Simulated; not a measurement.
# Cu3Ni: one candidate structure, part 2 of 3

Aim: relax Cu3Ni from this start, ReO3 type (Pm-3m, No. 221), and see where it ends.

DFT PBE, scalar-relativistic, plane waves, PAW.

## 3. A loose first relaxation

File input.yaml:

```yaml
crystal:
  lattice:
    - [3.6917359811, 0.0, 0.0]
    - [0.0, 3.6917359811, 0.0]
    - [0.0, 0.0, 3.6917359811]
  atoms:
    - { symbol: Cu, position: [0.5, 0.0, 0.0] }
    - { symbol: Cu, position: [0.0, 0.5, 0.0] }
    - { symbol: Cu, position: [0.0, 0.0, 0.5] }
    - { symbol: Ni, position: [0.0, 0.0, 0.0] }
basis:
  ecutwfc: 420
kpoints:
  mp_grid: { grid: [6, 6, 6] }
hamiltonian:
  xc: pbe
scf:
  occupations: { method: gaussian, width: 0.1 }
  lower_state_search: "off"
output:
  forces: true
  stress: true
  eigenvalues: true
relax:
  adjacent_minimum: "off"
  f_tol: 0.04
  max_steps: 70
  cell: { stress_tol: 0.4 }
```

The run is started by

```console
dft run input.yaml --threads 1 --pin off --max-ram 2560MiB --backend cpu --events-out ev --progress --plain --runs-dir out
```

What it wrote:

```text
Warning: RAYON_NUM_THREADS=1 ignored (pool sized by the plan → 1); use --threads N
Engine: dft, aarch64-unknown-linux-gnu
Pseudopotentials: kind: paw
Pseudopotential: Cu, paw, valence charge 19, recommended cutoff 420 eV (normal), Cu.paw
Pseudopotential: Ni, paw, valence charge 18, recommended cutoff 420 eV (normal), Ni.paw
Functional definition: PBE
  parameter kappa = 0.804
  parameter beta = 0.06672455060314922
  exchange = pbe_x(kappa = kappa, mu = beta*pi^2/3)
  correlation = pbe_c(beta = beta)
Crystal: 4 atoms, lattice volume = 50.314 Å³
Basis set: ecut = 420 eV, 1021 PW (Γ), exchange–correlation on 50×50×50 points (8 copies of the dense FFT grid, shifted against one another)
Bands: 45, of which v1, the nominal top of the filled ones, is band 38 counted from 1 (37 counted from 0)
Symmetry: 48 space group operations
Space group: Pm-3m (ITA 221), of the structure as read, at distance tolerance 3.7e-5 Å
k-points: 20 of 216
Non-local potential: Cu, projectors of the file, l = 0: 3, l = 1: 2, l = 2: 3, l = 3: 1
Non-local potential: Ni, projectors of the file, l = 0: 3, l = 1: 2, l = 2: 3, l = 3: 1
PAW form: soft (Blöchl's): semilocal exchange-correlation on the pseudo side does not see the compensation charge
PAW one-centre angular grid: Cu, 590 points (default); XC on 64 Gauss nodes
PAW one-centre angular grid: Ni, 590 points (default); XC on 64 Gauss nodes
Initial density: superposition of atomic densities (neutral atoms: chi_scale 0, normalization atom), corrected by the library's trained network
Initial wavefunctions: pseudopotential atomic-orbital guess
Functional: x = pbe(κ = 0.804, μ = 0.2195149727645171), c = pbe(β = 0.06672455060314922)
SCF iter   1: F=—  HF=-25702.325345 eV  |F-HF|=—  |Δ(HF+E_count)|=         —  Δρ=2.43e-2  dr2=2.35e-1  ethr=1.77e-3  ⟨swp⟩=6.2  Hψ=3343  notcnv=0  defer=7
preconditioner: auto → LDOS  [metal: Δε(μ)=0.064 eV  Ē_g=10.170 eV  σ=0.100 eV  W_gap=0.35  n_scr=18 (ndim 8)  ℏωp=34.3 eV  f_vac=0.140  D(μ)=3.50/eV (n_scr^D=32)  β→1.0]
SCF iter   2: F=—  HF=-25702.323036 eV  |F-HF|=—  |Δ(HF+E_count)|=   2.31e-3  Δρ=1.74e-2  dr2=8.20e-2  ethr=3.14e-4  ⟨swp⟩=2.6  Hψ=1671  notcnv=0  defer=33
SCF iter   3: F=—  HF=-25702.307682 eV  |F-HF|=—  |Δ(HF+E_count)|=   1.54e-2  Δρ=8.20e-3  dr2=2.66e-2  ethr=1.09e-4  ⟨swp⟩=2.0  Hψ=1361  notcnv=0  defer=33
SCF iter   4: F=—  HF=-25702.307758 eV  |F-HF|=—  |Δ(HF+E_count)|=   7.61e-5  Δρ=6.69e-3  dr2=1.65e-2  ethr=3.54e-5  ⟨swp⟩=1.0  Hψ=866  notcnv=0  defer=33
SCF iter   5: F=—  HF=-25702.305943 eV  |F-HF|=—  |Δ(HF+E_count)|=   1.82e-3  Δρ=1.19e-3  dr2=6.15e-4  ethr=2.20e-5  ⟨swp⟩=1.8  Hψ=1009  notcnv=0  defer=33
SCF iter   6: F=—  HF=-25702.305974 eV  |F-HF|=—  |Δ(HF+E_count)|=   3.15e-5  Δρ=1.10e-3  dr2=4.36e-4  ethr=8.20e-7  ⟨swp⟩=1.9  Hψ=1124  notcnv=0  defer=33
SCF iter   7: F=—  HF=-25702.305930 eV  |F-HF|=—  |Δ(HF+E_count)|=   4.45e-5  Δρ=6.90e-5  dr2=2.05e-6  ethr=5.81e-7  ⟨swp⟩=1.9  Hψ=982  notcnv=0  defer=33
SCF iter   8: F=—  HF=-25702.305937 eV  |F-HF|=—  |Δ(HF+E_count)|=   7.28e-6  Δρ=1.03e-5  dr2=3.94e-8  ethr=1.33e-10  ⟨swp⟩=9.1  Hψ=5186  notcnv=0
SCF iter   9: F=-25702.305937 eV  HF=-25702.305937 eV  |F-HF|=4.55e-9  |Δ(HF+E_count)|=   1.03e-8  Δρ=3.34e-6  dr2=4.08e-9  ethr=5.25e-11  ⟨swp⟩=3.0  Hψ=3145  notcnv=0
SCF 1 converged in 9 iterations: F = -25702.305937 eV  dr2 = 4.08e-9
relax step   1: F+E_penalty+E_count = -25702.30593708 eV  Δ(F+E_penalty+E_count) = +0.000e0 eV  max|allowed force component| = 1.068e-28 eV/Å  Δτ_max = 0.0000 Å  P = +112.524 GPa  Ω = 50.314 Å³  (9 SCF iters, dr2 threshold 1.00e-7 eV, accepted)
Crystal: 4 atoms, lattice volume = 58.037 Å³
Basis set: ecut = 420 eV, 1141 PW (Γ), exchange–correlation on 50×50×50 points (8 copies of the dense FFT grid, shifted against one another)
Initial density: handed on by an earlier stage of this run
Initial wavefunctions: those handed on with the density
SCF iter   1: F=—  HF=-25706.758265 eV  |F-HF|=—  |Δ(HF+E_count)|=         —  Δρ=1.03e-1  dr2=5.11e0  ethr=3.10e-3  ⟨swp⟩=5.2  Hψ=3577  notcnv=0  defer=3
preconditioner: auto → LDOS  [metal: Δε(μ)=0.060 eV  Ē_g=9.285 eV  σ=0.100 eV  W_gap=0.32  n_scr=26 (ndim 8)  ℏωp=32.0 eV  f_vac=0.178  D(μ)=6.10/eV (n_scr^D=80)  β→1.0]
SCF iter   2: F=—  HF=-25706.417917 eV  |F-HF|=—  |Δ(HF+E_count)|=   3.40e-1  Δρ=4.94e-2  dr2=1.09e0  ethr=3.10e-3  ⟨swp⟩=2.0  Hψ=1164  notcnv=0  defer=39
SCF iter   3: F=—  HF=-25706.434999 eV  |F-HF|=—  |Δ(HF+E_count)|=   1.71e-2  Δρ=5.96e-2  dr2=1.61e0  ethr=1.46e-3  ⟨swp⟩=2.1  Hψ=1393  notcnv=0  defer=39
SCF iter   4: F=—  HF=-25706.316375 eV  |F-HF|=—  |Δ(HF+E_count)|=   1.19e-1  Δρ=2.32e-2  dr2=2.42e-1  ethr=1.46e-3  ⟨swp⟩=2.0  Hψ=1164  notcnv=0  defer=38
SCF iter   5: F=—  HF=-25706.336781 eV  |F-HF|=—  |Δ(HF+E_count)|=   2.04e-2  Δρ=6.54e-3  dr2=1.29e-2  ethr=3.22e-4  ⟨swp⟩=2.0  Hψ=1217  notcnv=0  defer=38
SCF iter   6: F=—  HF=-25706.337948 eV  |F-HF|=—  |Δ(HF+E_count)|=   1.17e-3  Δρ=4.06e-3  dr2=5.61e-3  ethr=1.72e-5  ⟨swp⟩=2.0  Hψ=1411  notcnv=0  defer=38
SCF iter   7: F=—  HF=-25706.336820 eV  |F-HF|=—  |Δ(HF+E_count)|=   1.13e-3  Δρ=2.33e-4  dr2=2.27e-5  ethr=7.48e-6  ⟨swp⟩=2.0  Hψ=1273  notcnv=0  defer=38
SCF iter   8: F=—  HF=-25706.336789 eV  |F-HF|=—  |Δ(HF+E_count)|=   3.13e-5  Δρ=1.03e-4  dr2=4.70e-6  ethr=3.02e-8  ⟨swp⟩=2.0  Hψ=1586  notcnv=0  defer=38
SCF iter   9: F=-25706.336789 eV  HF=-25706.336789 eV  |F-HF|=2.85e-7  |Δ(HF+E_count)|=   1.03e-7  Δρ=2.78e-5  dr2=3.47e-7  ethr=5.33e-10  ⟨swp⟩=9.2  Hψ=4724  notcnv=0
SCF 2 converged in 9 iterations: F = -25706.336789 eV  dr2 = 3.47e-7
relax step   2: F+E_penalty+E_count = -25706.33678869 eV  Δ(F+E_penalty+E_count) = -4.031e0 eV  max|allowed force component| = 1.366e-29 eV/Å  Δτ_max = 0.0000 Å  P = +60.265 GPa  Ω = 58.037 Å³  energy of the carried Pulay correction = -9.181e-3 eV  (9 SCF iters, dr2 threshold 4.00e-7 eV, accepted)
Crystal: 4 atoms, lattice volume = 66.513 Å³
Basis set: ecut = 420 eV, 1309 PW (Γ), exchange–correlation on 50×50×50 points (8 copies of the dense FFT grid, shifted against one another)
SCF iter   1: F=—  HF=-25708.950886 eV  |F-HF|=—  |Δ(HF+E_count)|=         —  Δρ=8.88e-2  dr2=4.60e0  ethr=3.10e-3  ⟨swp⟩=5.5  Hψ=3692  notcnv=0  defer=4
preconditioner: auto → LDOS  [metal: Δε(μ)=0.041 eV  Ē_g=8.434 eV  σ=0.100 eV  W_gap=0.22  n_scr=26 (ndim 8)  ℏωp=29.9 eV  f_vac=0.212  D(μ)=6.18/eV (n_scr^D=80)  β→1.0]
SCF iter   2: F=—  HF=-25708.576845 eV  |F-HF|=—  |Δ(HF+E_count)|=   3.74e-1  Δρ=3.77e-2  dr2=7.92e-1  ethr=3.10e-3  ⟨swp⟩=2.0  Hψ=1164  notcnv=0  defer=39
SCF iter   3: F=—  HF=-25708.712277 eV  |F-HF|=—  |Δ(HF+E_count)|=   1.35e-1  Δρ=5.86e-2  dr2=1.66e0  ethr=1.06e-3  ⟨swp⟩=2.2  Hψ=1393  notcnv=0  defer=39
SCF iter   4: F=—  HF=-25708.556580 eV  |F-HF|=—  |Δ(HF+E_count)|=   1.56e-1  Δρ=1.85e-2  dr2=1.81e-1  ethr=1.06e-3  ⟨swp⟩=2.6  Hψ=1561  notcnv=0  defer=39
SCF iter   5: F=—  HF=-25708.576456 eV  |F-HF|=—  |Δ(HF+E_count)|=   1.99e-2  Δρ=5.01e-3  dr2=9.48e-3  ethr=2.42e-4  ⟨swp⟩=2.0  Hψ=1146  notcnv=0  defer=39
SCF iter   6: F=—  HF=-25708.575738 eV  |F-HF|=—  |Δ(HF+E_count)|=   7.18e-4  Δρ=1.41e-3  dr2=6.07e-4  ethr=1.26e-5  ⟨swp⟩=2.0  Hψ=1306  notcnv=0  defer=39
SCF iter   7: F=—  HF=-25708.575690 eV  |F-HF|=—  |Δ(HF+E_count)|=   4.82e-5  Δρ=2.04e-4  dr2=1.69e-5  ethr=8.09e-7  ⟨swp⟩=2.0  Hψ=1509  notcnv=0  defer=39
SCF iter   8: F=—  HF=-25708.575826 eV  |F-HF|=—  |Δ(HF+E_count)|=   1.36e-4  Δρ=9.52e-5  dr2=4.51e-6  ethr=2.26e-8  ⟨swp⟩=2.1  Hψ=1225  notcnv=0  defer=39
SCF iter   9: F=-25708.575825 eV  HF=-25708.575826 eV  |F-HF|=7.07e-8  |Δ(HF+E_count)|=   5.47e-7  Δρ=1.40e-5  dr2=9.24e-8  ethr=5.33e-10  ⟨swp⟩=9.5  Hψ=4379  notcnv=0
SCF 3 converged in 9 iterations: F = -25708.575825 eV  dr2 = 9.24e-8
relax step   3: F+E_penalty+E_count = -25708.57582549 eV  Δ(F+E_penalty+E_count) = -2.239e0 eV  max|allowed force component| = 1.427e-29 eV/Å  Δτ_max = 0.0000 Å  P = +27.404 GPa  Ω = 66.513 Å³  energy of the carried Pulay correction = -1.787e-2 eV  (9 SCF iters, dr2 threshold 4.00e-7 eV, accepted)
[... 14 lines left out ...]
relax step   4: F+E_penalty+E_count = -25709.41121437 eV  Δ(F+E_penalty+E_count) = -8.354e-1 eV  max|allowed force component| = 8.020e-30 eV/Å  Δτ_max = 0.0000 Å  P = +1.964 GPa  Ω = 76.024 Å³  energy of the carried Pulay correction = -2.627e-2 eV  (10 SCF iters, dr2 threshold 4.00e-7 eV, accepted)
[... 11 lines left out ...]
relax step   5: F+E_penalty+E_count = -25709.41540966 eV  Δ(F+E_penalty+E_count) = -4.195e-3 eV  max|allowed force component| = 2.531e-29 eV/Å  Δτ_max = 0.0000 Å  P = -0.117 GPa  Ω = 76.872 Å³  energy of the carried Pulay correction = -2.696e-2 eV  (7 SCF iters, dr2 threshold 4.00e-7 eV, accepted)
[... 16 lines left out ...]
relax step   6: F+E_penalty+E_count = -25709.87057043 eV  Δ(F+E_penalty+E_count) = -4.552e-1 eV  max|allowed force component| = 1.248e-29 eV/Å  Δτ_max = 0.0000 Å  P = +10.532 GPa  Ω = 76.872 Å³  stress off target by 1.05e1 GPa  SCF on the basis re-selected at this cell (its energy is not comparable with the rows above)  (11 SCF iters)
[... 14 lines left out ...]
relax step   7: F+E_penalty+E_count = -25710.08923105 eV  Δ(F+E_penalty+E_count) = -2.187e-1 eV  max|allowed force component| = 2.741e-29 eV/Å  Δτ_max = 0.0000 Å  P = +5.750 GPa  Ω = 81.291 Å³  energy of the carried Pulay correction = -2.572e-3 eV  (8 SCF iters, dr2 threshold 4.00e-7 eV, accepted)
[... 14 lines left out ...]
relax step   8: F+E_penalty+E_count = -25710.20588975 eV  Δ(F+E_penalty+E_count) = -1.167e-1 eV  max|allowed force component| = 2.549e-29 eV/Å  Δτ_max = 0.0000 Å  P = +1.007 GPa  Ω = 87.321 Å³  energy of the carried Pulay correction = -8.179e-3 eV  (9 SCF iters, dr2 threshold 4.00e-7 eV, accepted)
[... 11 lines left out ...]
relax step   9: F+E_penalty+E_count = -25710.20947961 eV  Δ(F+E_penalty+E_count) = -3.590e-3 eV  max|allowed force component| = 2.337e-29 eV/Å  Δτ_max = 0.0000 Å  P = +0.116 GPa  Ω = 88.718 Å³  energy of the carried Pulay correction = -9.432e-3 eV  (7 SCF iters, dr2 threshold 4.00e-7 eV, accepted)
iter 1 solved again at ethr=1.60e-6 eV; its pass at ethr=3.10e-3 eV (dr2=1.20e-3 eV) is discarded
SCF iter   1: F=—  HF=-25710.158188 eV  |F-HF|=—  |Δ(HF+E_count)|=         —  Δρ=2.19e-3  dr2=5.69e-4  ethr=1.60e-6  ⟨swp⟩=2.6  Hψ=5089  notcnv=0
preconditioner: auto → LDOS  [metal: Δε(μ)=0.029 eV  Ē_g=6.686 eV  σ=0.100 eV  W_gap=0.16  n_scr=26 (ndim 8)  ℏωp=25.9 eV  f_vac=0.277  D(μ)=5.86/eV (n_scr^D=80)  β→1.0]
SCF iter   2: F=—  HF=-25710.215635 eV  |F-HF|=—  |Δ(HF+E_count)|=   5.74e-2  Δρ=3.37e-3  dr2=7.28e-3  ethr=7.58e-7  ⟨swp⟩=2.7  Hψ=1853  notcnv=0  recentre
SCF iter   3: F=—  HF=-25710.189803 eV  |F-HF|=—  |Δ(HF+E_count)|=   2.58e-2  Δρ=1.26e-3  dr2=6.08e-5  ethr=7.58e-7  ⟨swp⟩=2.1  Hψ=1581  notcnv=0
SCF iter   4: F=—  HF=-25710.213744 eV  |F-HF|=—  |Δ(HF+E_count)|=   2.39e-2  Δρ=1.22e-3  dr2=1.06e-3  ethr=8.11e-8  ⟨swp⟩=3.0  Hψ=1608  notcnv=0
SCF iter   5: F=—  HF=-25710.214803 eV  |F-HF|=—  |Δ(HF+E_count)|=   1.06e-3  Δρ=4.21e-4  dr2=1.43e-4  ethr=8.11e-8  ⟨swp⟩=2.0  Hψ=1332  notcnv=0
SCF iter   6: F=—  HF=-25710.214878 eV  |F-HF|=—  |Δ(HF+E_count)|=   7.48e-5  Δρ=2.31e-4  dr2=4.26e-5  ethr=8.11e-8  ⟨swp⟩=1.2  Hψ=908  notcnv=0
SCF iter   7: F=—  HF=-25710.214878 eV  |F-HF|=—  |Δ(HF+E_count)|=   5.17e-7  Δρ=4.86e-5  dr2=2.81e-6  ethr=5.68e-8  ⟨swp⟩=1.0  Hψ=900  notcnv=0
SCF iter   8: F=—  HF=-25710.214882 eV  |F-HF|=—  |Δ(HF+E_count)|=   4.47e-6  Δρ=3.01e-5  dr2=6.87e-7  ethr=3.75e-9  ⟨swp⟩=2.0  Hψ=1195  notcnv=0
SCF iter   9: F=—  HF=-25710.214883 eV  |F-HF|=—  |Δ(HF+E_count)|=   3.49e-7  Δρ=4.27e-6  dr2=1.23e-8  ethr=9.16e-10  ⟨swp⟩=2.0  Hψ=1227  notcnv=0
SCF iter  10: F=-25710.214883 eV  HF=-25710.214883 eV  |F-HF|=5.93e-10  |Δ(HF+E_count)|=   4.85e-8  Δρ=1.18e-6  dr2=1.41e-9  ethr=3.41e-12  ⟨swp⟩=3.2  Hψ=3655  notcnv=0
SCF 10 converged in 10 iterations: F = -25710.214883 eV  dr2 = 1.41e-9
relax step  10: F+E_penalty+E_count = -25710.21488289 eV  Δ(F+E_penalty+E_count) = -5.403e-3 eV  max|allowed force component| = 2.835e-29 eV/Å  Δτ_max = 0.0000 Å  P = +0.129 GPa  Ω = 88.718 Å³  stress off target by 1.29e-1 GPa  SCF on the basis re-selected at this cell (its energy is not comparable with the rows above)  (10 SCF iters)
basis re-selected at this cell: Δ(F+E_penalty+E_count) = -5.403e-3 eV, ΔP = +0.013 GPa vs the last step (what re-selecting the basis moved, of the pressure what is left beyond the Pulay correction that the steps carried, after the strain that the cell walked since its last selection, with what the two solves' SCF thresholds leave and, on support functions, any second-order correction that the steps lacked; it is no measure of the basis error at this ecutwfc). This SCF's stress stands 1.29e-1 GPa from its target on what of the cell is left free (relax.cell.stress_tol is 4.00e-1 GPa) and its largest allowed force component is 2.83e-29 eV/Å (relax.f_tol is 4.00e-2 eV/Å): within both
SCF converged after 10 iterations
Free energy (F): -25710.214883 eV
Harris-Foulkes:  -25710.214883 eV  (|F-HF|=5.93e-10)
Internal energy: -25710.185460 eV  (E = F + TS)
E sigma→0 (E₀):  -25710.200171 eV
Entropy (-TS):   -0.029423 eV (-7.356 meV/atom)
Fermi energy:    6.335250 eV
--- Per-component energies (eV) ---
  E_band       = -2093.328688
  E_kinetic    = 1181.435125
  E_local      = -23134.044025  (includes V_loc(G=0)·N_el)
  E_nonlocal   = 1828.346051
  E_hartree    = 10197.408691
  E_xc         = -344.962248
  E_vxc        = -444.276847  (∫ρ·V_xc dr)
  E_paw        = -6639.329124  (= ΣΔE_a)
  E_vpaw       = -1919.611542  (= ΣTr[D̂ρ^β])
  E_aug_tail   = 0.001312  (compensation charges beyond the density's cutoff)
  E_ewald      = -8799.041240
  E_smearing   = -0.029423  (= −TS)
  E_closure    = 0.000000  (closes the sum)
  Σ components = -25710.214883   (vs F -25710.214883, Δ=0.00e0)
--- Forces (eV/Å), atoms counted from 1 ---
  atom   1  Cu     0.00000000    -0.00000000     0.00000000
  atom   2  Cu     0.00000000     0.00000000    -0.00000000
  atom   3  Cu     0.00000000     0.00000000     0.00000000
  atom   4  Ni     0.00000000    -0.00000000    -0.00000000
  max |Σ_I F_I| component: 5.49e-29 eV/Å
--- Stress (GPa, compression-positive) ---
        0.129386       0.000000       0.000000
        0.000000       0.129386      -0.000000
        0.000000      -0.000000       0.129386
  P = ⅓ Tr σ = 0.1294 GPa (1.294 kbar)
--- Band table (eV; the first three rows and the last of 20) ---
  k-point 0: bands = ["-105.2193", "-105.2188", "-105.2188", "-96.0481", "-62.8320", "-62.8320", "-62.8320", "-62.4998", "-62.4998", "-62.4998", "-62.4993", "-62.4993", "-62.4993", "-56.4724", "-56.4724", "-56.4724", "0.4005", "3.0258", "3.0258", "3.2407", "3.2407", "3.2407", "3.8649", "4.4514", "4.4514", "4.9329", "4.9329", "4.9329", "4.9943", "4.9943", "4.9943", "5.2090", "6.2687", "6.2687", "6.3546", "6.3546", "6.3546", "8.0913", "8.0913", "8.0913", "11.0526", "11.0526", "12.8213", "15.7244", "15.7244"]
  k-point 1: bands = ["-105.2193", "-105.2189", "-105.2188", "-96.0481", "-62.8320", "-62.8320", "-62.8313", "-62.4998", "-62.4998", "-62.4998", "-62.4993", "-62.4993", "-62.4993", "-56.4735", "-56.4724", "-56.4724", "0.5764", "3.0345", "3.1194", "3.2503", "3.3181", "3.3181", "3.9318", "4.4527", "4.5062", "4.8615", "4.8615", "4.9236", "4.9324", "4.9324", "4.9944", "5.1779", "6.0955", "6.2425", "6.2425", "6.2624", "6.3529", "6.9348", "8.4199", "8.4199", "11.1578", "11.9442", "13.5963", "14.8557", "15.0226"]
  k-point 2: bands = ["-105.2192", "-105.2189", "-105.2188", "-96.0481", "-62.8320", "-62.8320", "-62.8299", "-62.4999", "-62.4997", "-62.4997", "-62.4994", "-62.4994", "-62.4993", "-56.4757", "-56.4724", "-56.4724", "1.0046", "3.0513", "3.2700", "3.3747", "3.5220", "3.5220", "4.1359", "4.4478", "4.5545", "4.5545", "4.6440", "4.9045", "4.9204", "4.9204", "4.9945", "5.0893", "5.2234", "5.8053", "6.1002", "6.1002", "6.2497", "6.3497", "9.0889", "9.0889", "11.4768", "12.6183", "13.5518", "13.6881", "13.6881"]
  k-point 19: bands = ["-105.2189", "-105.2189", "-105.2189", "-96.0483", "-62.8330", "-62.8272", "-62.8272", "-62.5016", "-62.5016", "-62.5016", "-62.4975", "-62.4975", "-62.4975", "-56.4769", "-56.4769", "-56.4769", "3.3490", "3.3490", "3.3490", "4.3386", "4.4380", "4.5131", "4.5131", "4.5131", "4.5154", "4.5154", "4.5154", "4.8267", "4.8267", "4.8267", "4.9694", "4.9694", "5.0346", "5.0346", "5.0927", "5.0927", "5.0927", "7.1203", "7.1203", "7.1203", "9.2127", "9.2127", "9.2127", "12.6868", "20.6382"]
--- Relaxed structure (8 steps of the walk, 8 accepted, 2 SCFs on fresh bases) ---
  F+E_penalty+E_count = -25710.21488289 eV   max|allowed force component| = 2.835e-29 eV/Å   (the final SCF, on the basis selected at the relaxed cell)
  cell:  # Å, volume = 88.7176 Å³
    - [4.460017081258608, -3.2098832406453937e-34, 3.59506922952284e-33]
    - [1.9259299443872341e-34, 4.460017081258608, 2.5679065925163143e-34]
    - [3.59506922952284e-33, 2.5679065925163143e-34, 4.460017081258608]
  atoms:
    - { symbol: Cu, position: [0.5, 5.303815838450339e-34, -1.73895601260801e-35] }
    - { symbol: Cu, position: [2.173695015756684e-34, 0.5, 1.73895601260603e-35] }
    - { symbol: Cu, position: [-7.216667452317695e-34, -9.564258069333563e-35, 0.5] }
    - { symbol: Ni, position: [2.869277420803836e-34, -4.434337832147492e-34, -5.216868037821649e-35] }
```

Run time: 51 s. Hardware: 1 thread of Arm Neoverse V1, shared host; peak memory 0.39 GiB.

Step by step:

| step | E - E(step 1) (eV/cell) | largest force component (eV/Å) | pressure (GPa) | volume (Å³) |
| --- | --- | --- | --- | --- |
| 1 | 0.0000 | 0.0000 | 112.52 | 50.31 |
| 2 | -4.0309 | 0.0000 | 60.26 | 58.04 |
| 3 | -6.2699 | 0.0000 | 27.40 | 66.51 |
| 4 | -7.1053 | 0.0000 | 1.96 | 76.02 |
| 5 | -7.1095 | 0.0000 | -0.12 | 76.87 |
| 6 | -7.5646 | 0.0000 | 10.53 | 76.87 |
| 7 | -7.7833 | 0.0000 | 5.75 | 81.29 |
| 8 | -7.9000 | 0.0000 | 1.01 | 87.32 |
| 9 | -7.9035 | 0.0000 | 0.12 | 88.72 |
| 10 | -7.9089 | 0.0000 | 0.13 | 88.72 |

Step 1 is the start. Steps 6, 10 each repeat the geometry before them on a plane-wave basis chosen anew, so the energy can jump there without any move.

|  | before | after | change |
| --- | --- | --- | --- |
| a (Å) | 3.692 | 4.460 | +20.8 % |
| b (Å) | 3.692 | 4.460 | +20.8 % |
| c (Å) | 3.692 | 4.460 | +20.8 % |
| volume (Å³/atom) | 12.58 | 22.18 | +76.3 % |
| shortest distance (Å) | 1.846 | 2.230 | +20.8 % |
| space group (0.01 Å) | Pm-3m | Pm-3m | same |

Forces and stress were held to the start's 48 operations: a distortion of lower symmetry was not tested.

[end of part 2 of 3]
